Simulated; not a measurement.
# SbAs: restoring forces

Aim: deform SbAs (atom 2 (As) moved by (0.029, 0.029, 0.029) Å) and compute stress, forces and field gradients with LAPW, PAW and all-electron datasets made for the crystal.

Program: an electronic-structure code. Level of theory: DFT PBE, scalar-relativistic. These are calculated values, not measurements.

1 further run of the same task is left out (it didn't finish).

### Step 1. The system as given

Symmetry: F-43m, No. 216, cubic system. The conventional cell has a = 6.539 Å, b = 6.539 Å, c = 6.539 Å, α = 90.00°, β = 90.00°, γ = 90.00°. Sb (site symmetry -43m) is surrounded by 4 As at 2.83 Å. As (site symmetry -43m) is surrounded by 4 Sb at 2.83 Å.

Coordinates:

```cif
data_structure
_symmetry_space_group_name_H-M 'P 1'
_symmetry_Int_Tables_number 1
_cell_length_a 4.6239
_cell_length_b 4.6239
_cell_length_c 4.6239
_cell_angle_alpha 60.000
_cell_angle_beta 60.000
_cell_angle_gamma 60.000
_cell_volume 69.90
loop_
_atom_site_label
_atom_site_type_symbol
_atom_site_fract_x
_atom_site_fract_y
_atom_site_fract_z
_atom_site_occupancy
Sb1 Sb 0.00000 0.00000 0.00000 1
As1 As 0.25000 0.25000 0.25000 1
```

Atoms are numbered in the order of the input: Sb1, As2.

### Step 2. The deformed structure

Space group F-43m before, R3m after.

### Step 3. All-electron LAPW

Input file input.yaml:

```yaml
crystal:
  lattice:
    - [0.0, 3.2695845233, 3.2695845233]
    - [3.2695845233, 0.0, 3.2695845233]
    - [3.2695845233, 3.2695845233, 0.0]
  atoms:
    - { symbol: Sb, position: [0.0, 0.0, 0.0] }
    - { symbol: As, position: [0.2544146282, 0.2544146282, 0.2544146282] }
kpoints:
  mp_grid: { grid: [10, 10, 10] }
scf:
  occupations: { method: fermi_dirac, width: 0.08 }
hamiltonian:
  xc: pbe
  pseudopotentials: { kind: all_electron, lapw: { basis_error: 0.00025 } }
output:
  forces: true
  stress: true
  eigenvalues: true
```

Started as:

```sh
> dft run input.yaml --threads 1 --pin off --max-ram 2048MiB --backend cpu --events-out ev --progress --plain --runs-dir out
```

What it wrote, shortened:

```text
LAPW: plane waves up to 8.427 Å⁻¹, error target 2.5e-4 eV per atom; small_component_spin mean_spin; As in spheres of 1.368 Å, 23 of its electrons in bands, Dirac shells []; Sb in spheres of 1.447 Å, 23 of its electrons in bands, Dirac shells []
[...]
Pseudopotentials: kind: all_electron
Pseudopotential: Sb, LAPW, valence charge 23, Koelling and Harmon's equation, gaussian nucleus
Pseudopotential: As, LAPW, valence charge 23, Koelling and Harmon's equation, gaussian nucleus
Functional definition: PBE
[...]
Crystal: 2 atoms, lattice volume = 69.905 Å³
Basis set: ecut = 270.5888207432761 eV, 725 PW (Γ), exchange–correlation at level 2
Bands: 28, of which v1, the nominal top of the filled ones, is band 23 counted from 1 (22 counted from 0)
Symmetry: 6 space group operations
Space group: R3m (ITA 160), of the structure as read, at distance tolerance 4.1e-5 Å
k-points: 116 of 1000 (time reversal used)
[...]
SCF iter   1: F=—  HF=-237891.627252 eV  |F-HF|=—  |Δ(HF+E_count)|=         —  Δρ=1.71e-2  dr2=3.92e-1  ethr=8.49e-4  ⟨swp⟩=2.2  Hψ=20847  notcnv=0
[...]
the basis was enlarged: its passes take 285.0 KiB over the memory plan, 1 of 1 planned eigensolver slots
[...]
SCF iter   8: F=-237891.538993 eV  HF=-237891.538993 eV  |F-HF|=1.85e-8  |Δ(HF+E_count)|=   1.42e-7  Δρ=5.08e-6  dr2=1.60e-8  ethr=3.88e-10  ⟨swp⟩=3.0  Hψ=10257  notcnv=0
[...]
SCF converged after 8 iterations
Free energy (F): -237891.538993 eV
[...]
E sigma→0 (E₀):  -237891.526271 eV
Entropy (-TS):   -0.025443 eV (-12.722 meV/atom)
Fermi energy:    7.774626 eV
[...]
--- Forces (eV/Å), atoms counted from 1 ---
  atom   1  Sb     0.09532019     0.09532019     0.09532019
  atom   2  As    -0.09532565    -0.09532565    -0.09532565
[...]
--- Stress (GPa, compression-positive) ---
        0.039988      -0.400700      -0.400700
       -0.400700       0.039988      -0.400700
       -0.400700      -0.400700       0.039988
  P = ⅓ Tr σ = 0.0400 GPa (0.400 kbar)
--- Band table (eV; the first three rows and the last of 116) ---
[...]
```

Wall time 1.7 min (1 thread, shared host).

This run gives: pressure 0.04 GPa; no gap; largest force 0.165 eV/Å.

### Step 4. PAW with frozen cores

input.yaml, as its differences from that of step 3:

```diff
@@ -14,3 +14,3 @@
   xc: pbe
-  pseudopotentials: { kind: all_electron, lapw: { basis_error: 0.00025 } }
+  pseudopotentials: { kind: paw }
 output:
@@ -19 +19,2 @@
   eigenvalues: true
+  efg: { contact_densities: true }
```

Started as:

```sh
> dft run input.yaml --threads 1 --pin off --max-ram 2048MiB --backend cpu --events-out ev --progress --plain --runs-dir out
```

What it wrote, shortened:

```text
Sb: output.efg is read without spin–orbit coupling, which moves field gradients at and beside such atoms by some per cent and up to a factor of two; PAW files take it under magnetization.noncollinear and magnetization.spin_orbit
[...]
Pseudopotentials: kind: paw
Pseudopotential: Sb, paw, valence charge 15, recommended cutoff 420 eV (normal)
Pseudopotential: As, paw, valence charge 15, recommended cutoff 420 eV (normal)
[... 1 set-up line as earlier in the session ...]
[...]
Crystal: 2 atoms, lattice volume = 69.905 Å³
Basis set: ecut = 420 eV, 1363 PW (Γ), exchange–correlation on 64×64×64 points (8 copies of the dense FFT grid, shifted against one another)
Bands: 19, of which v1, the nominal top of the filled ones, is band 15 counted from 1 (14 counted from 0)
[... 2 set-up lines as earlier in the session ...]
[...]
  atom   1  Sb     0.09534818     0.09534818     0.09534818
  atom   2  As    -0.09534952    -0.09534952    -0.09534952
[...]
--- Stress (GPa, compression-positive) ---
        0.031545      -0.400752      -0.400752
       -0.400752       0.031545      -0.400752
       -0.400752      -0.400752       0.031545
  P = ⅓ Tr σ = 0.0315 GPa (0.315 kbar)
--- PAW observables at the nuclei: V_zz in 10²¹ V/m², potentials from the cell's mean, atoms counted from 1 ---
  atom   1  Sb V_zz =    +0.516277   η = 0.0000   by run symmetry: allowed
            electrostatic potential = -8404.885891 V   contact ρ = 1350148.166984 e/Å³
  atom   2  As V_zz =    -0.191867   η = 0.0000   by run symmetry: allowed
            electrostatic potential = -4512.286437 V   contact ρ = 235530.584309 e/Å³
--- Band table (eV; the first three rows and the last of 116) ---
  k-point 0: bands = ["-29.3282", "-29.3282", "-29.3236", "-29.3223", "-29.3223", "-22.7826", "-22.7826", "-22.7795", "-22.7741", "-22.7741", "-6.1072", "0.7791", "4.4573", "4.4573", "4.7515", "6.9718", "7.2128", "7.2128", "10.8930"]
[...]
```

Run time: 18 s. Hardware: 1 thread, shared host.

This run gives: pressure 0.03 GPa; no gap; largest force 0.165 eV/Å; Vzz Sb1 0.52 (η = 0.00), As2 -0.19 (η = 0.00) (10²¹ V/m²).

### Step 5. Datasets made for this crystal

input.yaml, as its differences from that of step 4:

```diff
@@ -14,3 +14,3 @@
   xc: pbe
-  pseudopotentials: { kind: paw }
+  pseudopotentials: { kind: all_electron, datasets: crystal }
 output:
```

Started as:

```sh
> dft run input.yaml --threads 1 --pin off --max-ram 2048MiB --backend cpu --events-out ev --progress --plain --runs-dir out
```

What it wrote, shortened:

```text
[...]
Sb: output.efg is read without spin–orbit coupling, which moves field gradients at and beside such atoms by some per cent and up to a factor of two; PAW files take it under magnetization.noncollinear and magnetization.spin_orbit
[...]
[... 1 set-up line as earlier in the session ...]
Pseudopotential: Sb, paw, valence charge 15, recommended cutoff 140 eV (normal), Koelling and Harmon's equation, gaussian nucleus
Pseudopotential: As, paw, valence charge 5, recommended cutoff 140 eV (normal), Koelling and Harmon's equation, gaussian nucleus
[... 1 set-up line as earlier in the session ...]
[...]
Crystal: 2 atoms, lattice volume = 69.905 Å³
Basis set: ecut = 140 eV, 259 PW (Γ), exchange–correlation on 40×40×40 points (8 copies of the dense FFT grid, shifted against one another)
Bands: 9, of which v1, the nominal top of the filled ones, is band 5 counted from 1 (4 counted from 0)
[... 1 set-up line as earlier in the session ...]
[...]
       -0.400539       0.035318      -0.400539
       -0.400539      -0.400539       0.035318
  P = ⅓ Tr σ = 0.0353 GPa (0.353 kbar)
  It holds what live shells' own plane waves past their cutoff add
--- PAW observables at the nuclei: V_zz in 10²¹ V/m², potentials from the cell's mean, atoms counted from 1 ---
  atom   1  Sb V_zz =    +0.558755   η = 0.0000   by run symmetry: allowed
            electrostatic potential = -8404.863055 V   contact ρ = 1350033.173506 e/Å³
  atom   2  As V_zz =    -0.183040   η = 0.0000   by run symmetry: allowed
            electrostatic potential = -4512.252735 V   contact ρ = 235601.923171 e/Å³
--- Band table (eV; the first three rows and the last of 116) ---
  k-point 0: bands = ["-4.7684", "2.1184", "5.7944", "5.7944", "6.0885", "8.3090", "8.5500", "8.5500", "12.2338"]
[...]
  guard bands above this table: 0 of the run's 9 bands, where the rule asks 2: the bands that hold charge and the lowest empty level above them stay in the table. A level can be missing at the table's top as with no guard band: raise scf.n_extra_bands
```

Run time: 15 s. Hardware: 1 thread, shared host.

Read from it: pressure 0.04 GPa; no gap; largest force 0.165 eV/Å; Vzz Sb1 0.56 (η = 0.00), As2 -0.18 (η = 0.00) (10²¹ V/m²).

### Step 6. Side by side

Stress (GPa, compression positive):

```csv
method,xx,yy,zz,yz,xz,xy
LAPW,0.04,0.04,0.04,-0.40,-0.40,-0.40
PAW,0.03,0.03,0.03,-0.40,-0.40,-0.40
crystal datasets,0.04,0.04,0.04,-0.40,-0.40,-0.40
```

Forces (eV/Å):

```csv
atom,LAPW x,LAPW y,LAPW z,PAW x,PAW y,PAW z,crystal datasets x,crystal datasets y,crystal datasets z
Sb1,0.095,0.095,0.095,0.095,0.095,0.095,0.095,0.095,0.095
As2,-0.095,-0.095,-0.095,-0.095,-0.095,-0.095,-0.095,-0.095,-0.095
```

| method | pressure (GPa) | largest force (eV/Å) | Vzz Sb1 (10²¹ V/m²) | Vzz As2 (10²¹ V/m²) | SCF cycles, all passes | time |
| --- | --- | --- | --- | --- | --- | --- |
| LAPW | 0.04 | 0.165 | – | – | 8 | 1.7 min |
| PAW | 0.03 | 0.165 | 0.52 | -0.19 | 6 | 18 s |
| crystal datasets | 0.04 | 0.165 | 0.56 | -0.18 | 9 | 15 s |

### Step 7. Summary of results

```
                                 quantity                                           value
                                 pressure  LAPW 0.04, PAW 0.03, crystal datasets 0.04 GPa
largest shear or deviatoric stress (LAPW)                                        0.40 GPa
              force on As2 along the move                                     -0.165 eV/Å
```

In words: As2 feels a force against its move, a stiffness of 3.30 eV/Å² with all periodic images moving together. No run of the undeformed cell stands beside it, so the pressure holds what the given cell had before the change. PAW: stress within 0.01 GPa of LAPW, forces within 1 meV/Å. Crystal datasets: stress within 0.01 GPa of LAPW, forces within 1 meV/Å. Spin-orbit coupling is left out, though the cell holds Sb; in elements this heavy it can shift bands and gaps by tenths of an eV.
